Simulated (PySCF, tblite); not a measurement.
**C₆H₁₃N₃Si: geometry, infrared bands and NMR shifts**

Wanted: the infrared bands and NMR shifts of C₆H₁₃N₃Si (`Cc1nnc([Si](C)(C)C)[nH]1`), by calculation.

The runs use tblite 0.8.0 and PySCF 2.14.0, with density-fitted response routines of our own; the level of theory stands in each step. All values are computed, except where a source is named. Atoms are numbered from 0 throughout.

## Step 1: The molecule as given

23 atoms, charge 0, multiplicity 1; geometry from: force field or distance geometry start.

Bonds of the start (Å): C0–C1 1.49, C1–N2 1.30, N2–N3 1.38, N3–C4 1.33, C4–Si5 1.83, Si5–C6 1.85, Si5–C7 1.86, Si5–C8 1.84, C4–N9 1.37, N9–C1 1.37, C0–H10 1.10, C0–H11 1.09, C0–H12 1.08, C6–H13 1.10, C6–H14 1.09, C6–H15 1.10, C7–H16 1.09, C7–H17 1.10, C7–H18 1.09, C8–H19 1.09, C8–H20 1.09, C8–H21 1.10, N9–H22 1.02.

## Step 2: Optimising the geometry with GFN2-xTB

What the job is given:

```
{"job": {"kind": "relax", "xc": "GFN2-xTB", "basis": "xTB"}, "charge": 0, "multiplicity": 1}
C      3.836300     0.721200     0.553000
C      2.571600     0.308200    -0.116400
N      2.442900    -0.214400    -1.303600
N      1.095100    -0.443800    -1.518000
C      0.437000    -0.082000    -0.421800
Si    -1.378100    -0.253500    -0.337000
C     -1.756500    -2.051900    -0.532000
C     -1.876900     0.384900     1.340200
C     -2.083100     0.770100    -1.700100
N      1.340300     0.401700     0.484200
H      3.792100     1.788000     0.798600
H      3.982200     0.154900     1.478700
H      4.681800     0.554000    -0.091700
H     -1.274000    -2.650800     0.253000
H     -1.414200    -2.425300    -1.492900
H     -2.838100    -2.232000    -0.456400
H     -1.412200    -0.192100     2.142900
H     -2.968800     0.300900     1.464000
H     -1.604100     1.433600     1.471200
H     -3.176300     0.726200    -1.689200
H     -1.748800     0.432100    -2.676600
H     -1.802800     1.827500    -1.598900
H      1.149900     0.769400     1.414400
```

Run with:

```sh
OMP_NUM_THREADS=1 python probes_run.py task.json out
```

The driver reads the jobs from task.json and runs them one after another.

Log:

```text
step      E/eV     max force
  0    -814.80989    2.596
  1    -814.94819    0.979
  2    -814.97263    0.436
  3    -814.98831    0.366
  4    -815.01490    0.386
  5    -815.02569    0.275
  6    -815.03543    0.167
  7    -815.04080    0.183
  8    -815.04372    0.118
  9    -815.04522    0.100
 10    -815.04657    0.071
 11    -815.04760    0.070
 12    -815.04815    0.054
 13    -815.04842    0.042
 14    -815.04864    0.035
 15    -815.04888    0.046
 16    -815.04913    0.059
 17    -815.04939    0.050
 18    -815.04964    0.034
 19    -815.04989    0.040
 20    -815.05015    0.045
 21    -815.05043    0.044
 22    -815.05071    0.035
 23    -815.05099    0.036
 24    -815.05125    0.047
 25    -815.05150    0.046
 26    -815.05174    0.035
 27    -815.05197    0.038
 28    -815.05218    0.031
 29    -815.05238    0.040
 30    -815.05255    0.033
 31    -815.05267    0.032
 32    -815.05278    0.028
 33    -815.05290    0.032
 34    -815.05304    0.037
 35    -815.05317    0.027
 36    -815.05326    0.018
 37    -815.05332    0.014
 38    -815.05336    0.016
 39    -815.05339    0.018
 40    -815.05342    0.012
 41    -815.05345    0.013
 42    -815.05349    0.021
 43    -815.05355    0.026
 44    -815.05361    0.024
 45    -815.05367    0.021
 46    -815.05372    0.025
 47    -815.05379    0.033
 48    -815.05390    0.040
 49    -815.05405    0.037
 50    -815.05421    0.033
 51    -815.05434    0.022
 52    -815.05442    0.016
 53    -815.05446    0.014
 54    -815.05448    0.014
 55    -815.05450    0.010
```

The steps of the relaxation: (not every step is listed)

| step | energy from step 0 (eV) | largest force (eV/Å) |
| --- | --- | --- |
| 0 | 0.0000 | 2.5960 |
| 1 | -0.1383 | 0.9789 |
| 2 | -0.1627 | 0.4363 |
| 3 | -0.1784 | 0.3661 |
| 4 | -0.2050 | 0.3859 |
| 5 | -0.2158 | 0.2746 |
| 6 | -0.2255 | 0.1674 |
| 7 | -0.2309 | 0.1825 |
| 8 | -0.2338 | 0.1177 |
| 12 | -0.2383 | 0.0536 |
| 16 | -0.2392 | 0.0585 |
| 20 | -0.2403 | 0.0455 |
| 24 | -0.2414 | 0.0470 |
| 28 | -0.2423 | 0.0312 |
| 32 | -0.2429 | 0.0283 |
| 36 | -0.2434 | 0.0185 |
| 40 | -0.2435 | 0.0122 |
| 44 | -0.2437 | 0.0240 |
| 48 | -0.2440 | 0.0398 |
| 50 | -0.2443 | 0.0325 |
| 51 | -0.2445 | 0.0224 |
| 52 | -0.2445 | 0.0161 |
| 53 | -0.2446 | 0.0141 |
| 54 | -0.2446 | 0.0141 |
| 55 | -0.2446 | 0.0097 |

Close pairs (by a distance rule), those that changed most:

| bond | before (Å) | after (Å) | change (Å) |
| --- | --- | --- | --- |
| C4–Si5 | 1.825 | 1.885 | +0.060 |
| Si5–C8 | 1.845 | 1.903 | +0.058 |
| Si5–C6 | 1.848 | 1.903 | +0.055 |
| Si5–C7 | 1.863 | 1.913 | +0.051 |
| N2–N3 | 1.384 | 1.342 | -0.042 |
| N3–C4 | 1.329 | 1.306 | -0.023 |
| C7–H17 | 1.102 | 1.085 | -0.017 |
| C6–H15 | 1.099 | 1.086 | -0.013 |

The end geometry stands in the next job.

## Step 3: Harmonic vibrations with GFN2-xTB

What the job is given:

```
{"job": {"kind": "ir", "xc": "GFN2-xTB", "basis": "xTB"}, "charge": 0, "multiplicity": 1}
C      3.853506     0.742633     0.594033
C      2.616676     0.312824    -0.097466
N      2.525119    -0.193094    -1.293816
N      1.232074    -0.447701    -1.545081
C      0.522161    -0.100932    -0.505462
Si    -1.350639    -0.259596    -0.358921
C     -1.821741    -2.095193    -0.529433
C     -1.837257     0.399646     1.369979
C     -2.159430     0.790144    -1.724365
N      1.368850     0.393957     0.452435
H      3.802326     1.802458     0.842363
H      3.990988     0.177829     1.515854
H      4.701607     0.569791    -0.060643
H     -1.404859    -2.696463     0.273434
H     -1.445686    -2.494214    -1.466051
H     -2.899200    -2.229870    -0.517187
H     -1.371827    -0.171616     2.169014
H     -2.911108     0.333232     1.513395
H     -1.561067     1.442822     1.500108
H     -3.239368     0.675986    -1.723352
H     -1.791896     0.486250    -2.699329
H     -1.938960     1.847217    -1.606012
H      1.114976     0.740876     1.361861
```

Log:

```text
mode    cm-1     km/mol
  1      -4.3     11.01
  2      71.3      1.18
  3      83.0      2.50
  4      83.5      1.16
  5     102.3      0.20
  6     116.9      0.19
  7     143.2      0.05
  8     157.2      2.44
  9     158.0      0.74
 10     170.3      2.97
 11     202.2      5.74
 12     224.8     11.60
 13     305.0      4.85
 14     340.7      5.58
 15     413.9     23.43
 16     611.9     36.82
 17     649.8     15.66
 18     651.0     15.86
 19     681.8      1.40
 20     714.2      1.61
 21     737.9     17.56
 22     747.1      7.29
 23     776.5      0.70
 24     791.3      3.80
 25     798.0      1.25
 26     853.5    218.22
 27     855.7    193.95
 28     866.0    268.20
 29     978.4      5.96
 30    1007.1      5.06
 31    1035.1     11.85
 32    1059.9     18.12
 33    1077.9     24.59
 34    1151.6     20.08
 35    1306.7     37.96
 36    1353.4     80.44
 37    1368.1     18.51
 38    1370.0     12.49
 39    1375.7      4.21
 40    1394.0     11.50
 41    1460.0     26.58
 42    1466.4     22.04
 43    1467.3      8.56
 44    1475.6      0.24
 45    1478.4      0.46
 46    1480.1      0.49
 47    1482.5      0.15
 48    1494.3      0.68
 49    1498.4      0.50
 50    1557.7     36.53
 51    2999.6     22.30
 52    3010.0     24.74
 53    3028.0     28.04
 54    3028.1     19.07
 55    3036.5     21.32
 56    3038.6     28.12
 57    3041.7     16.21
 58    3043.3     44.40
 59    3050.8     29.13
 60    3051.7      0.61
 61    3055.7     43.45
 62    3073.9      5.01
 63    3469.3      0.99
```

The strongest bands and the atoms that carry them (share of the mass-weighted mode):

| cm⁻¹ | km/mol | atoms |
| --- | --- | --- |
| 612 | 36.8 | H22 36 %, N9 35 %, C1 13 %, C4 10 % |
| 854 | 218.2 | Si5 24 %, H16 14 %, H18 14 %, H13 11 % |
| 856 | 193.9 | Si5 20 %, H20 17 %, H14 17 %, H21 11 % |
| 866 | 268.2 | H19 15 %, H15 15 %, H17 12 %, Si5 12 % |
| 1307 | 38.0 | C4 53 %, N9 23 %, N3 11 % |
| 1353 | 80.4 | C1 54 %, N9 16 %, N2 10 % |
| 3043 | 44.4 | H15 49 %, H19 35 % |
| 3056 | 43.5 | H14 43 %, H20 36 %, H17 12 % |

## Step 4: Chemical shifts: PBE0/pcSseg-1

The job, as its differences from that of step 3:

```diff
@@ -1,2 +1,2 @@
-{"job": {"kind": "ir", "xc": "GFN2-xTB", "basis": "xTB"}, "charge": 0, "multiplicity": 1}
+{"job": {"kind": "nmr", "xc": "PBE0", "basis": "pcSseg-1"}, "charge": 0, "multiplicity": 1}
 C      3.853506     0.742633     0.594033
```

With the program's defaults for keys left out, this is: GIAO PBE0/pcSseg-1 NMR shielding, non-relativistic, gas phase.

Log:

```text
coarse grid: 19392 points
cycle   1  E = -689.4330586553  dE =  1.360e+00  |g| = 6.473e-01  |ddm| = 4.369e+00
cycle   2  E = -689.3542731496  dE =  7.879e-02  |g| = 8.823e-01  |ddm| = 1.471e+00
cycle   3  E = -689.5303798995  dE = -1.761e-01  |g| = 2.396e-01  |ddm| = 9.599e-01
cycle   4  E = -689.5421908456  dE = -1.181e-02  |g| = 5.392e-02  |ddm| = 2.110e-01
cycle   5  E = -689.5428643189  dE = -6.735e-04  |g| = 1.074e-02  |ddm| = 6.587e-02
cycle   6  E = -689.5428899508  dE = -2.563e-05  |g| = 4.469e-03  |ddm| = 1.419e-02
cycle   7  E = -689.5428942882  dE = -4.337e-06  |g| = 1.184e-03  |ddm| = 4.094e-03
final grid: 181992 points
cycle   8  E = -689.5954439265  dE = -5.182e-05  |g| = 9.752e-03  |ddm| = 3.521e-02
cycle   9  E = -689.5954378427  dE =  6.084e-06  |g| = 1.110e-02  |ddm| = 1.629e-02
cycle  10  E = -689.5954667843  dE = -2.894e-05  |g| = 1.514e-03  |ddm| = 8.706e-03
cycle  11  E = -689.5954673094  dE = -5.251e-07  |g| = 3.784e-04  |ddm| = 1.572e-03
cycle  12  E = -689.5954673337  dE = -2.430e-08  |g| = 1.890e-04  |ddm| = 4.350e-04
cycle  13  E = -689.5954673413  dE = -7.571e-09  |g| = 4.843e-05  |ddm| = 1.908e-04
cycle  14  E = -689.5954673417  dE = -4.711e-10  |g| = 1.502e-05  |ddm| = 4.788e-05
converged SCF energy = -689.5954673417

GIAO shielding tensors (ppm)
atom      isotropic    diamagn.    paramagn.     s11        s22        s33       span
  0 C      173.902     245.724     -71.821    162.690    167.092    191.925     29.235
  1 C       35.781     258.363    -222.583    -47.048     41.501    112.889    159.937
  2 N      -96.044     332.726    -428.770   -318.339   -131.789    161.998    480.337
  3 N     -114.910     331.405    -446.315   -373.263   -146.723    175.256    548.519
  4 C       29.997     259.592    -229.595    -56.066     28.814    117.242    173.308
  5 Si     362.518     883.470    -520.952    334.820    373.467    379.268     44.448
  6 C      186.948     254.726     -67.777    182.619    185.512    192.713     10.094
  7 C      189.456     257.432     -67.975    185.491    187.840    195.039      9.548
  8 C      186.937     254.617     -67.680    182.629    185.486    192.695     10.066
  9 N       74.033     333.156    -259.123    -42.301    114.456    149.945    192.246
 10 H       29.380      27.514       1.867     24.596     27.937     35.607     11.010
 11 H       29.379      27.625       1.754     24.590     27.943     35.605     11.015
 12 H       28.719      25.128       3.592     23.694     27.379     35.085     11.391
 13 H       31.585      32.701      -1.116     27.222     29.322     38.210     10.988
 14 H       30.925      31.578      -0.653     25.934     28.729     38.110     12.176
 15 H       31.587      29.752       1.836     27.315     28.644     38.803     11.488
 16 H       31.516      34.435      -2.919     27.660     28.751     38.137     10.476
 17 H       31.323      30.858       0.466     26.582     28.867     38.520     11.938
 18 H       31.516      34.313      -2.797     27.663     28.750     38.137     10.474
 19 H       31.585      29.667       1.918     27.314     28.642     38.798     11.484
 20 H       30.921      31.490      -0.569     25.927     28.729     38.107     12.180
 21 H       31.583      32.503      -0.920     27.220     29.322     38.208     10.987
 22 H       23.205      38.906     -15.701     17.539     24.288     27.789     10.250
```

Wall time 92 s (1 thread of Arm Neoverse N1, shared host); peak memory 1 GiB.

The references, computed at this level on geometries of the same kind, shield at (ppm): 1H TMS 31.72, 13C TMS 186.9, 29Si TMS 349.2, 15N NH3 267.7. Their shielding less the atom's gives the shift. The references are single molecules in the gas phase, so shifts against H2O, NH3 or PH3 are not on the usual liquid scales. Atoms listed in one row are averaged.

| atoms | environment | σ (ppm) | δ (ppm) | δ scaled to CDCl3 |
| --- | --- | --- | --- | --- |
| C4 | substituted aromatic carbon next to a ring nitrogen | 30.0 | 156.9 | 151.2 |
| C1 | substituted aromatic carbon next to a ring nitrogen | 35.8 | 151.1 | 145.6 |
| C0 | methyl carbon on an aromatic ring | 173.9 | 13.0 | 10.8 |
| C6, C7, C8 | methyl carbon bonded to Si | 187.8 | -0.9 | -2.7 |
| H22 | hydrogen on a pyrrole-type ring nitrogen | 23.21 | 8.51 | – |
| H10, H11, H12 | hydrogen on a methyl carbon on an aromatic ring | 29.16 | 2.56 | 2.52 |
| H13, H14, H15, H16, H17 and 4 more | hydrogen on a methyl carbon bonded to Si | 31.39 | 0.32 | 0.41 |
| N3 | pyridine-type nitrogen of an azole | -114.9 | 382.6 | – |
| N2 | pyridine-type nitrogen of an azole | -96.0 | 363.8 | – |
| N9 | pyrrole-type ring nitrogen | 74.0 | 193.7 | – |
| Si5 | silicon bonded to 4 C | 362.5 | -13.4 | – |

The scaled column applies a straight-line fit of computed shieldings to shifts measured in CDCl3 (root-mean-square error 0.16 ppm for H, 1.9 ppm for C).

Charges from the same density, by scheme (e):

| atoms | Mulliken | IAO | Hirshfeld | ESP fit |
| --- | --- | --- | --- | --- |
| C0 | -0.15 | -0.44 | -0.11 | -0.62 |
| C1 | 0.16 | 0.18 | 0.09 | 0.74 |
| N2 | -0.28 | -0.24 | -0.17 | -0.45 |
| N3 | -0.27 | -0.22 | -0.16 | -0.36 |
| C4 | 0.02 | -0.12 | -0.02 | 0.39 |
| Si5 | 0.97 | 1.07 | 0.41 | 0.62 |
| C6, C7, C8 | -0.62 | -0.72 | -0.22 | -0.60 |
| N9 | -0.45 | -0.26 | -0.07 | -0.66 |

Mayer bond orders: C0–C1 1.05, C1–N2 1.61, N2–N3 1.23, N3–C4 1.58, C4–Si5 0.79, Si5–C6 0.99, Si5–C7 0.95, Si5–C8 0.99, C4–N9 1.09, N9–C1 1.12.

Ring of atoms C1, N2, N3, C4, N9: NICS(0) -11.2, NICS(1) -11.7, NICS(1)zz -30.3 ppm.

## Step 5: Results

| quantity | value |
| --- | --- |
| strongest single infrared mode (GFN2-xTB) | 866 cm⁻¹, 268 km/mol |
| zero-point energy (GFN2-xTB) | 116.6 kcal/mol |
| 13C shifts against TMS (PBE0/pcSseg-1) | 156.9, 151.1, 13.0, -0.9 ppm |
| 1H shifts against TMS (PBE0/pcSseg-1) | 8.51, 2.56, 0.32 ppm |
| 15N shifts against NH3 (PBE0/pcSseg-1) | 382.6, 363.8, 193.7 ppm |
| 29Si shifts against TMS (PBE0/pcSseg-1) | -13.4 ppm |

In words: The optimisation took 55 steps and gained 0.245 eV; among the bonded pairs, C4–Si5 (with another pair as far) changed most, from 1.825 to 1.885 Å. The lowest mode is slightly imaginary (4i cm⁻¹), a soft motion within the noise of the Hessian, so the minimum is not strictly shown. The strongest single mode, at 866 cm⁻¹, has its largest shares on H19, H15, H17 and Si5 (the list is cut at 4 atoms). GFN2-xTB is a fitted tight-binding method: band positions and strengths are rough. Its intensities can rank the bands wrongly. At PBE0/pcSseg-1: The widest tensor belongs to N3: span 549 ppm, with a paramagnetic part of -446 ppm. NICS(1)zz of -30 ppm above the planar ring from C1 marks a diatropic (aromatic) ring current.
